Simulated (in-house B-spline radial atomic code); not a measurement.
**Excited states and polarisability of Rn¹⁸⁺ by several methods**

How far do the methods of linear response differ for Rn¹⁸⁺? Each gives excitation energies, polarisability and C6.

Method: linear response of a closed shell, each method with its own adiabatic kernel; spin-free one-electron X2C, finite nucleus; B-spline basis; no spin-orbit coupling, no double excitations; only terms of natural parity, (−1)^L, with L up to 3 are computed. Code: in-house B-spline radial atomic code version 1.

## (1) The system

```
element       : radon (Z = 86)
charge        : +18
configuration : [Xe] 4f14
runs          : TDHF; PBE; LDA (VWN5); BLYP; OLYP; BP86
```

The outer shells:

Rn¹⁸⁺
```
[Xe] core
4f [↑↓][↑↓][↑↓][↑↓][↑↓][↑↓][↑↓]
```

Rows of excitations, here in order of energy, give L, multiplicity, 0 for full response or 1 for Tamm-Dancoff, hole, particle, weight of that channel, energy (hartree) and multipole strength; threshold is minus the highest occupied level of the method. polarisability lists the dipole (1), quadrupole (2) and octupole (3) values; f_sum adds the dipole strengths of the shells that respond, at most the outer three principal shells; real and imaginary give α at real and imaginary frequencies.

## (2) TDHF

Settings of the run:

```ini
Z = 86
electrons = 68.0
configuration = [Xe] 4f14
hamiltonian = x2c
method = hf
box_radius = 6.14
rms_radius = 5.6915
intervals = 66
```

Run with:

```console
$ python run_td.py task.json out
```

task.json lists these runs, among others, and the program works through them in turn.

Results of the run (chosen fields of its result record, rounded):

```text
status: converged
c6 [hartree bohr^6]: 0.6719478
f_sum: 61.472
imaginary [hartree, bohr^3]:
  u: [0.0, 2.48, 5.8, 9.94, 16.6, 24.8, 37.3, 58.0, 82.8, 124.0, 207.0, 414.0]
  alpha: [0.406687, 0.320009, 0.180598, 0.103894, 0.057775, 0.035062, 0.0200499, 0.0103064, 0.00580028, 0.00293122, 0.00118816, 0.00032982]
real [hartree, bohr^3]: {"omega": [0.418, 1.05, 1.67, 2.3, 2.93, 3.34, 3.76], "alpha": [0.410013, 0.428825, 0.468906, 0.548154, 0.718817, 0.973162, 1.75263]}
excitations:
  - [1, 3, 0, "5p", "5d", 1.0, 3.41492, 0.0]
  - [1, 3, 1, "5p", "5d", 1.0, 3.42028, 0.0]
  - [3, 3, 0, "5p", "5d", 0.997, 3.47248, 0.0]
  - [3, 3, 1, "5p", "5d", 0.998, 3.4882, 0.0]
  - [3, 1, 0, "5p", "5d", 0.999, 3.6578, 1.7602]
  - [3, 1, 1, "5p", "5d", 1.0, 3.66232, 1.7413]
  - [1, 1, 0, "5p", "5d", 0.99, 4.18083, 5.4931]
  - [1, 1, 1, "5p", "5d", 0.995, 4.27284, 6.9271]
  - [2, 3, 0, "5s", "5d", 0.825, 6.64385, 0.0]
  - [2, 3, 1, "5s", "5d", 0.827, 6.64684, 0.0]
  - [1, 3, 0, "5p", "6s", 0.998, 6.71794, 0.0]
  - [1, 3, 1, "5p", "6s", 0.998, 6.7187, 0.0]
  - [1, 1, 0, "5p", "6s", 0.999, 6.77621, 1.0678]
  - [1, 1, 1, "5p", "6s", 0.999, 6.77752, 1.0709]
  - [2, 1, 0, "5s", "5d", 0.99, 6.96831, 3.2335]
  - [2, 1, 1, "5s", "5d", 0.991, 6.97652, 3.3362]
  - [2, 3, 0, "5p", "5f", 0.827, 7.40698, 0.0]
  - [2, 3, 1, "5p", "5f", 0.827, 7.40741, 0.0]
  - [2, 1, 0, "5p", "5f", 0.979, 7.55681, 6.1507]
  - [2, 1, 1, "5p", "5f", 0.983, 7.56495, 6.6148]
  - "... 76 more rows left out ..."
polarisability [au]: {"1": 0.4066867, "2": 0.2027328, "3": 0.2625377}
threshold [hartree]: 17.90925
highest [hartree]: ["5p", -17.90925]
lowest_empty [hartree]: -13.32625
responding_from_n: 3
orbital_gaps [hartree]: {"5p-6s": 7.524311, "5p-6p": 8.705693, "5p-5d": 4.583, "5p-5f": 8.2966}
```

It took 6.5 s on 1 thread of Arm Neoverse N1, shared host; peak memory 0.18 GiB.

Lowest ¹P state: 5p→5d ¹P at 113.77 eV, oscillator strength 5.49. Without spin-orbit coupling the levels of so heavy an atom are a model. α = 0.4067 bohr³.

The same in eV, as far as full and Tamm-Dancoff orders agree and the box is not felt:

```
   state  weight  full (eV)  Tamm-Dancoff (eV)     f
5p→5d ³P    1.00     92.925             93.071     -
5p→5d ³F    1.00     94.491             94.919     -
5p→5d ¹F    1.00     99.534             99.657     -
5p→5d ¹P    0.99     113.77             116.27  5.49
5s→5d ³D    0.82     180.79             180.87     -
5p→6s ³P    1.00     182.80             182.83     -
5p→6s ¹P    1.00     184.39             184.43  1.07
5s→5d ¹D    0.99     189.62             189.84     -
5p→5f ³D    0.83     201.55             201.57     -
5p→5f ¹D    0.98     205.63             205.85     -
5p→6p ³S    0.99     212.73             212.76     -
5p→6p ³D    1.00     216.13             216.15     -
5p→6p ¹D    0.99     217.29             217.32     -
5p→6p ¹S    0.99     220.61             220.91     -
```

## (3) PBE

The settings differ from step 2 so:

```diff
@@ -4,3 +4,3 @@
 hamiltonian = x2c
-method = hf
+method = pbe,pbe
 box_radius = 6.14
```

Result record:

```text
status: converged
c6 [hartree bohr^6]: 0.6701007
f_sum: 61.461
excitations:
  - [1, 3, 0, "5p", "5d", 1.0, 3.44047, 0.0]
  - [1, 3, 1, "5p", "5d", 1.0, 3.44351, 0.0]
  - [3, 3, 0, "5p", "5d", 0.999, 3.47062, 0.0]
  - [3, 3, 1, "5p", "5d", 1.0, 3.4737, 0.0]
  - [3, 1, 0, "5p", "5d", 1.0, 3.62785, 1.5682]
  - [3, 1, 1, "5p", "5d", 1.0, 3.63013, 1.6178]
  - [1, 1, 0, "5p", "5d", 0.989, 4.1793, 5.3872]
  - [1, 1, 1, "5p", "5d", 0.995, 4.27367, 6.8194]
  - [2, 3, 0, "5s", "5d", 0.985, 6.45428, 0.0]
  - [2, 3, 1, "5s", "5d", 0.987, 6.4556, 0.0]
  - [1, 3, 0, "5p", "6s", 1.0, 6.56714, 0.0]
  - [1, 3, 1, "5p", "6s", 1.0, 6.56745, 0.0]
  - [1, 1, 0, "5p", "6s", 0.999, 6.61469, 1.0396]
  - [1, 1, 1, "5p", "6s", 0.999, 6.61566, 1.0485]
  - [2, 1, 0, "5s", "5d", 0.958, 6.61878, 0.98579]
  - [2, 1, 1, "5s", "5d", 0.959, 6.62244, 1.0152]
  - "... 80 more rows left out ..."
polarisability [au]: {"1": 0.4048259, "2": 0.2037251, "3": 0.2543925}
threshold [hartree]: 17.40832
highest [hartree]: ["5p", -17.40832]
lowest_empty [hartree]: -13.8401
orbital_gaps [hartree]: {"5p-6s": 6.592742, "5p-6p": 7.81863, "5p-5d": 3.568215, "5p-5f": 7.183753}
```

It took 5.3 s on 1 thread of Arm Neoverse N1, shared host; peak memory 0.2 GiB.

The first dipole-allowed state is 5p→5d ¹P, 113.72 eV (f = 5.39). Without spin-orbit coupling the levels of so heavy an atom are a model. α = 0.4048 bohr³.

## (4) LDA (VWN5)

The settings differ from step 3 so:

```diff
@@ -4,3 +4,3 @@
 hamiltonian = x2c
-method = pbe,pbe
+method = lda,vwn
 box_radius = 6.14
```

Result record:

```text
status: converged
c6 [hartree bohr^6]: 0.6657403
f_sum: 61.4633
excitations:
  - [1, 3, 0, "5p", "5d", 1.0, 3.46087, 0.0]
  - [1, 3, 1, "5p", "5d", 1.0, 3.46289, 0.0]
  - [3, 3, 0, "5p", "5d", 1.0, 3.49742, 0.0]
  - [3, 3, 1, "5p", "5d", 1.0, 3.49893, 0.0]
  - [3, 1, 0, "5p", "5d", 0.999, 3.64423, 1.5444]
  - [3, 1, 1, "5p", "5d", 1.0, 3.64727, 1.6069]
  - [1, 1, 0, "5p", "5d", 0.989, 4.19014, 5.3827]
  - [1, 1, 1, "5p", "5d", 0.995, 4.28685, 6.8355]
  - [2, 3, 0, "5s", "5d", 0.991, 6.46678, 0.0]
  - [2, 3, 1, "5s", "5d", 0.992, 6.46751, 0.0]
  - [1, 3, 0, "5p", "6s", 1.0, 6.59634, 0.0]
  - [1, 3, 1, "5p", "6s", 1.0, 6.59657, 0.0]
  - "... 84 more rows left out ..."
polarisability [au]: {"1": 0.4028166, "2": 0.2027038, "3": 0.2510057}
threshold [hartree]: 17.42786
highest [hartree]: ["5p", -17.42786]
lowest_empty [hartree]: -13.86131
orbital_gaps [hartree]: {"5p-6s": 6.62244, "5p-6p": 7.85899, "5p-5d": 3.566546, "5p-5f": 7.187441}
```

Run time: 4.8 s. Hardware: 1 thread of Arm Neoverse N1, shared host; peak memory 0.2 GiB.

The first dipole-allowed state is 5p→5d ¹P, 114.02 eV (f = 5.38). Without spin-orbit coupling the levels of so heavy an atom are a model. α = 0.4028 bohr³.

## (5) BLYP

The settings differ from step 4 so:

```diff
@@ -4,3 +4,3 @@
 hamiltonian = x2c
-method = lda,vwn
+method = b88,lyp
 box_radius = 6.14
```

Result record:

```text
status: converged
c6 [hartree bohr^6]: 0.6688821
f_sum: 61.4611
excitations:
  - [1, 3, 0, "5p", "5d", 1.0, 3.43375, 0.0]
  - [1, 3, 1, "5p", "5d", 1.0, 3.43682, 0.0]
  - [3, 3, 0, "5p", "5d", 0.999, 3.46397, 0.0]
  - [3, 3, 1, "5p", "5d", 1.0, 3.46708, 0.0]
  - [3, 1, 0, "5p", "5d", 0.999, 3.62852, 1.567]
  - [3, 1, 1, "5p", "5d", 1.0, 3.63089, 1.6227]
  - [1, 1, 0, "5p", "5d", 0.989, 4.18249, 5.3752]
  - [1, 1, 1, "5p", "5d", 0.995, 4.27803, 6.8223]
  - [2, 3, 0, "5s", "5d", 0.984, 6.44862, 0.0]
  - [2, 3, 1, "5s", "5d", 0.986, 6.44991, 0.0]
  - [1, 3, 0, "5p", "6s", 1.0, 6.50357, 0.0]
  - [1, 3, 1, "5p", "6s", 1.0, 6.50398, 0.0]
  - "... 84 more rows left out ..."
polarisability [au]: {"1": 0.4041904, "2": 0.2039842, "3": 0.2550688}
threshold [hartree]: 17.40219
highest [hartree]: ["5p", -17.40219]
lowest_empty [hartree]: -13.83845
orbital_gaps [hartree]: {"5p-6s": 6.534687, "5p-6p": 7.734833, "5p-5d": 3.563743, "5p-5f": 7.164628}
```

Wall time 5.4 s (1 thread of Arm Neoverse N1, shared host); peak memory 0.2 GiB.

Lowest ¹P state: 5p→5d ¹P at 113.81 eV, oscillator strength 5.38. Without spin-orbit coupling the levels of so heavy an atom are a model. α = 0.4042 bohr³.

## (6) OLYP

The settings differ from step 5 so:

```diff
@@ -4,3 +4,3 @@
 hamiltonian = x2c
-method = b88,lyp
+method = optx,lyp
 box_radius = 6.14
```

Result record:

```text
status: converged
c6 [hartree bohr^6]: 0.6680068
f_sum: 61.4636
excitations:
  - [1, 3, 0, "5p", "5d", 0.999, 3.41865, 0.0]
  - [1, 3, 1, "5p", "5d", 1.0, 3.42343, 0.0]
  - [3, 3, 0, "5p", "5d", 0.999, 3.4581, 0.0]
  - [3, 3, 1, "5p", "5d", 0.999, 3.4626, 0.0]
  - [3, 1, 0, "5p", "5d", 1.0, 3.62624, 1.5647]
  - [3, 1, 1, "5p", "5d", 1.0, 3.62842, 1.6081]
  - [1, 1, 0, "5p", "5d", 0.989, 4.17703, 5.3875]
  - [1, 1, 1, "5p", "5d", 0.995, 4.26959, 6.796]
  - [2, 3, 0, "5s", "5d", 0.977, 6.45577, 0.0]
  - [2, 3, 1, "5s", "5d", 0.98, 6.45777, 0.0]
  - [1, 3, 0, "5p", "6s", 1.0, 6.52346, 0.0]
  - [1, 3, 1, "5p", "6s", 1.0, 6.52433, 0.0]
  - [1, 1, 0, "5p", "6s", 0.999, 6.58811, 1.0174]
  - [1, 1, 1, "5p", "6s", 0.999, 6.58944, 1.0333]
  - [2, 1, 0, "5s", "5d", 0.96, 6.63204, 1.0162]
  - [2, 1, 1, "5s", "5d", 0.961, 6.63561, 1.0442]
  - "... 80 more rows left out ..."
polarisability [au]: {"1": 0.4044641, "2": 0.2025372, "3": 0.2528719}
threshold [hartree]: 17.44612
highest [hartree]: ["5p", -17.44612]
lowest_empty [hartree]: -13.87029
orbital_gaps [hartree]: {"5p-6s": 6.550966, "5p-6p": 7.730956, "5p-5d": 3.57584, "5p-5f": 7.187252}
```

Run time: 5.3 s. Hardware: 1 thread of Arm Neoverse N1, shared host; peak memory 0.2 GiB.

Lowest ¹P state: 5p→5d ¹P at 113.66 eV, oscillator strength 5.39. Without spin-orbit coupling the levels of so heavy an atom are a model. α = 0.4045 bohr³.

## (7) BP86

The settings differ from step 6 so:

```diff
@@ -4,3 +4,3 @@
 hamiltonian = x2c
-method = optx,lyp
+method = b88,p86
 box_radius = 6.14
```

Result record:

```text
status: converged
c6 [hartree bohr^6]: 0.6688249
f_sum: 61.4607
excitations:
  - [1, 3, 0, "5p", "5d", 1.0, 3.44954, 0.0]
  - [1, 3, 1, "5p", "5d", 1.0, 3.45233, 0.0]
  - [3, 3, 0, "5p", "5d", 0.999, 3.477, 0.0]
  - [3, 3, 1, "5p", "5d", 1.0, 3.47992, 0.0]
  - [3, 1, 0, "5p", "5d", 1.0, 3.63158, 1.5673]
  - [3, 1, 1, "5p", "5d", 1.0, 3.63389, 1.6128]
  - [1, 1, 0, "5p", "5d", 0.989, 4.18442, 5.3971]
  - [1, 1, 1, "5p", "5d", 0.995, 4.27913, 6.827]
  - "... 88 more rows left out ..."
polarisability [au]: {"1": 0.4042028, "2": 0.2031951, "3": 0.2533205}
threshold [hartree]: 17.417
highest [hartree]: ["5p", -17.417]
lowest_empty [hartree]: -13.84367
orbital_gaps [hartree]: {"5p-6s": 6.641498, "5p-6p": 7.871187, "5p-5d": 3.57333, "5p-5f": 7.201734}
```

Run time: 5.3 s. Hardware: 1 thread of Arm Neoverse N1, shared host; peak memory 0.2 GiB.

Lowest ¹P state: 5p→5d ¹P at 113.86 eV, oscillator strength 5.40. Without spin-orbit coupling the levels of so heavy an atom are a model. α = 0.4042 bohr³.

## (8) All runs together

| run | threshold (eV) | 5p→5d ¹P (eV) | 5p→5d ³P, Tamm-Dancoff (eV) | α (bohr³) | C6 (hartree bohr⁶) | time |
| --- | --- | --- | --- | --- | --- | --- |
| TDHF | 487.34 | 113.77 | 93.071 | 0.4067 | 0.6719 | 6.5 s |
| PBE | 473.70 | 113.72 | 93.703 | 0.4048 | 0.6701 | 5.3 s |
| LDA (VWN5) | 474.24 | 114.02 | 94.230 | 0.4028 | 0.6657 | 4.8 s |
| BLYP | 473.54 | 113.81 | 93.521 | 0.4042 | 0.6689 | 5.4 s |
| OLYP | 474.73 | 113.66 | 93.156 | 0.4045 | 0.6680 | 5.3 s |
| BP86 | 473.94 | 113.86 | 93.943 | 0.4042 | 0.6688 | 5.3 s |

What this shows: α runs from 0.403 (LDA (VWN5)) to 0.407 bohr³ (TDHF). The semilocal functionals put the threshold at 473.54 to 474.73 eV, under Hartree-Fock's 487.34 eV, through self-interaction. Spin-orbit coupling, absent here, splits and mixes these terms strongly in an ion this highly charged, so they need not match single real levels.
